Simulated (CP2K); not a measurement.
# SiHF3 (SMILES F[SiH](F)F): PBE/DZVP-MOLOPT-SR-GTH (core potential)

Aim: the energy change on altering one bond length of SiHF3 at PBE/DZVP-MOLOPT-SR-GTH (core potential), from 2 runs. 

The results are computed with CP2K 2026.2.

1 further run of the same task is left out (set aside as unsound or not needed).

## 1. The molecule

The species is SiHF3 (5 atoms), meant as a singlet with charge 0. SMILES: `F[SiH](F)F`. The shape is that of a PBE0-D4/def2-TZVP optimisation.

Bond lengths: F1–Si2 1.573 Å, Si2–F3 1.573 Å, Si2–F4 1.573 Å, Si2–H5 1.461 Å. Angles: F1–Si2–F3 108.3°, F1–Si2–F4 108.3°, F3–Si2–F4 108.3°, F1–Si2–H5 110.7°, F3–Si2–H5 110.7°, F4–Si2–H5 110.7°.

## 2. The energy at PBE/DZVP-MOLOPT-SR-GTH (core potential)

Input file run.inp:

```
&GLOBAL
  PROJECT_NAME run
  RUN_TYPE ENERGY
  PRINT_LEVEL MEDIUM
&END GLOBAL

&FORCE_EVAL
  METHOD QUICKSTEP
  &DFT
    BASIS_SET_FILE_NAME BASIS_MOLOPT
    POTENTIAL_FILE_NAME GTH_POTENTIALS
    &QS
      METHOD GPW
      EPS_DEFAULT 1.0E-10
    &END QS
    &MGRID
      CUTOFF 400
      REL_CUTOFF 50
      NGRIDS 4
    &END MGRID
    &POISSON
      PERIODIC NONE
      POISSON_SOLVER MULTIPOLE
    &END POISSON
    &SCF
      SCF_GUESS ATOMIC
      EPS_SCF 1.0E-06
      MAX_SCF 150
      ADDED_MOS 5
      &DIAGONALIZATION
        ALGORITHM STANDARD
      &END DIAGONALIZATION
      &MIXING
        METHOD DIRECT_P_MIXING
        ALPHA 0.4
      &END MIXING
    &END SCF
    &XC
      &XC_FUNCTIONAL PBE
      &END XC_FUNCTIONAL
    &END XC
    &PRINT
      &MOMENTS
        PERIODIC F
        REFERENCE COM
        MAX_MOMENT 1
      &END MOMENTS
      &MO ON
        ENERGIES T
        OCCUPATION_NUMBERS T
        NDIGITS 6
        &EACH
          QS_SCF 0
        &END EACH
        ADD_LAST NUMERIC
      &END MO
      &HIRSHFELD OFF
      &END HIRSHFELD
    &END PRINT
  &END DFT
  &SUBSYS
    &CELL
      ABC 9.1 9.5 9.3
      PERIODIC NONE
    &END CELL
    &COORD
      F     -0.447100    -0.082200     1.491300
      Si     0.040700     0.001700    -0.001800
      F     -0.597100     1.281400    -0.657200
      F     -0.495900    -1.263300    -0.767200
      H      1.499400     0.062400    -0.065100
    &END COORD
    &TOPOLOGY
      &CENTER_COORDINATES
      &END CENTER_COORDINATES
    &END TOPOLOGY
    &KIND F
      BASIS_SET DZVP-MOLOPT-SR-GTH-q7
      POTENTIAL GTH-PBE-q7
    &END KIND
    &KIND Si
      BASIS_SET DZVP-MOLOPT-SR-GTH-q4
      POTENTIAL GTH-PBE-q4
    &END KIND
    &KIND H
      BASIS_SET DZVP-MOLOPT-SR-GTH-q1
      POTENTIAL GTH-PBE-q1
    &END KIND
  &END SUBSYS
&END FORCE_EVAL
```

Launch:

```console
OMP_NUM_THREADS=1 cp2k.psmp run.inp > run.out
```

What it wrote, cut to the lines that bear on the results:

```text
CP2K| version string:                                       CP2K version 2026.2
[...]
 GLOBAL| Method name                                                        CP2K
[...]
 GLOBAL| Run type                                                         ENERGY
[...]
 DFT| Spin restricted Kohn-Sham (RKS) calculation                            RKS
 DFT| Multiplicity                                                             1
[...]
 DFT| Charge                                                                   0
[...]
 FUNCTIONAL| PBE:
 QS| Method:                                                                 GPW
[...]
 QS| Density cutoff [a.u.]:                                                200.0
[...]
 QS| Relative density cutoff [a.u.]:                                        25.0
[...]
                             - Atoms:                                          5
[...]
                             - Spherical basis functions:                     57
[...]
 Number of electrons:                                                         26
[...]
     1 P_Mix/Diag. 0.40E+00    1.0     1.27806686       -77.1767420224 -7.72E+01
[...]
    13 DIIS/Diag.  0.32E-06    1.1     0.00000016       -77.4218076598 -8.38E-13
  *** SCF run converged in    13 steps ***
[...]
  Overlap energy of the core charge distribution:               0.00000005216903
  Self energy of the core charge distribution:               -204.60576455409895
  Core Hamiltonian energy:                                     57.46607705910848
  Hartree energy:                                              85.39968139481347
  Exchange-correlation energy:                                -15.68180161180850
  Total energy:                                               -77.42180765981647
[...]
                     Mulliken Population Analysis
 #  Atom  Element  Kind  Atomic population                           Net charge
       1     F        1          7.283885                             -0.283885
       2     Si       2          3.210184                              0.789816
       3     F        1          7.284083                             -0.284083
       4     F        1          7.284153                             -0.284153
       5     H        3          0.937695                              0.062305
 # Total charge                             26.000000                 -0.000000
[...]
  Dipole moment [Debye]
    X=  0.1317187E+01 Y=  0.5433746E-01 Z= -0.5559421E-01  Total=      1.3194793
 ENERGY| Total FORCE_EVAL ( QS ) energy [hartree]            -77.421807659816466
[...]
```

Run time: 15 s. Hardware: 1 thread of Arm Neoverse V1, shared host; peak memory 0.72 GiB.

## 3. The distorted shape at the same level

Input file molecule.xyz:

```xyz
5

F      0.196830     1.435823     2.409794
Si     0.684630     1.519723     0.916694
F      0.046830     2.799423     0.261294
F     -0.495900    -1.263300    -0.767200
H      2.143330     1.580423     0.853394
```

Input file job.inp:

```
&GLOBAL
  PROJECT_NAME job
  RUN_TYPE ENERGY
  PRINT_LEVEL MEDIUM
&END GLOBAL

&FORCE_EVAL
  METHOD QS
  &DFT
    BASIS_SET_FILE_NAME BASIS_MOLOPT
    POTENTIAL_FILE_NAME GTH_POTENTIALS
    CHARGE 0
    MULTIPLICITY 1
    # Quickstep
    &QS
      METHOD GPW
      EPS_DEFAULT 1.0E-10
    &END QS
    &MGRID
      CUTOFF 400
      REL_CUTOFF 50
      NGRIDS 4
    &END MGRID
    # isolated system
    &POISSON
      PERIODIC NONE
      POISSON_SOLVER MULTIPOLE
    &END POISSON
    &SCF
      SCF_GUESS ATOMIC
      EPS_SCF 1.0E-06
      MAX_SCF 40
      &OT ON
        MINIMIZER DIIS
        PRECONDITIONER FULL_ALL
      &END OT
      &OUTER_SCF
        EPS_SCF 1.0E-06
        MAX_SCF 10
      &END OUTER_SCF
    &END SCF
    &XC
      &XC_FUNCTIONAL PBE
      &END XC_FUNCTIONAL
    &END XC
    &PRINT
      &MOMENTS
        PERIODIC F
        REFERENCE COM
        MAX_MOMENT 1
      &END MOMENTS
      &MO_CUBES
        NLUMO 3
        NHOMO -1
        WRITE_CUBE F
      &END MO_CUBES
      &HIRSHFELD OFF
      &END HIRSHFELD
    &END PRINT
  &END DFT
  &SUBSYS
    # box in angstrom
    &CELL
      ABC [angstrom] 9.6 11.1 10.2
      PERIODIC NONE
    &END CELL
    &TOPOLOGY
      COORD_FILE_NAME molecule.xyz
      COORD_FILE_FORMAT XYZ
      &CENTER_COORDINATES
      &END CENTER_COORDINATES
    &END TOPOLOGY
    &KIND F
      BASIS_SET DZVP-MOLOPT-SR-GTH-q7
      POTENTIAL GTH-PBE-q7
    &END KIND
    &KIND Si
      BASIS_SET DZVP-MOLOPT-SR-GTH-q4
      POTENTIAL GTH-PBE-q4
    &END KIND
    &KIND H
      BASIS_SET DZVP-MOLOPT-SR-GTH-q1
      POTENTIAL GTH-PBE-q1
    &END KIND
  &END SUBSYS
&END FORCE_EVAL
```

Launch:

```console
OMP_NUM_THREADS=1 cp2k.psmp -i job.inp > job.out 2>&1
```

What it wrote, cut to the lines that bear on the results:

```text
CP2K| version string:                                       CP2K version 2026.2
[...]
 GLOBAL| Method name                                                        CP2K
[...]
 GLOBAL| Run type                                                         ENERGY
[...]
 DFT| Spin restricted Kohn-Sham (RKS) calculation                            RKS
 DFT| Multiplicity                                                             1
[...]
 DFT| Charge                                                                   0
[...]
 FUNCTIONAL| PBE:
 QS| Method:                                                                 GPW
[...]
 QS| Density cutoff [a.u.]:                                                200.0
[...]
 QS| Relative density cutoff [a.u.]:                                        25.0
[...]
                             - Atoms:                                          5
[...]
                             - Spherical basis functions:                     57
[...]
 Number of electrons:                                                         26
[...]
     1 OT DIIS     0.15E+00    1.2     0.18076187       -75.7470576577 -7.57E+01
[...]
     6 OT DIIS     0.15E+00    1.4     0.00000097       -77.2018968761 -4.81E-09
  *** SCF run converged in     6 steps ***
[...]
  Overlap energy of the core charge distribution:               0.00000004010955
  Self energy of the core charge distribution:               -204.60576455409895
  Core Hamiltonian energy:                                     56.88116271881186
  Hartree energy:                                              85.98358131235183
  Exchange-correlation energy:                                -15.46087639323695
  Total energy:                                               -77.20189687606269
[...]
  Dipole moment [Debye]
    X=  0.3448057E+01 Y=  0.4836159E+01 Z=  0.2837197E+01  Total=      6.5823416
[...]
 HOMO - LUMO gap [eV] :    0.124536
 ENERGY| Total FORCE_EVAL ( QS ) energy [hartree]            -77.201896876062690
[...]
```

It took 60 s on 1 thread of Arm Neoverse V1, shared host; peak memory 0.83 GiB.

## 4. What came out

Level: PBE/DZVP-MOLOPT-SR-GTH (core potential).

| quantity | value |
| --- | --- |
| first shape: total energy | -77.42181 Eh |
| first shape: dipole moment | 1.32 D |
| first shape: HOMO energy | -9.60 eV |
| first shape: LUMO energy | 0.11 eV |
| first shape: HOMO–LUMO gap | 9.71 eV |
| distorted shape: total energy | -77.20190 Eh |
| distorted shape: dipole moment | 6.58 D |
| distorted shape: HOMO energy | -6.23 eV |
| distorted shape: LUMO energy | -6.10 eV |
| distorted shape: HOMO–LUMO gap | 0.12 eV |
| energy change with the Si2–F4 bond stretched from 1.573 to 3.460 Å | 5.984 eV |

In words: One bond (distorted shape) is far stretched, which a spin-restricted single reference describes badly; a broken-symmetry solution may lie lower. With the Si2–F4 bond stretched from 1.573 to 3.460 Å the energy rises by 5.98 eV (138 kcal/mol). The first shape isn't relaxed at this level, so the change isn't measured from a minimum. A restricted reference can't describe the breaking bond well at this length.
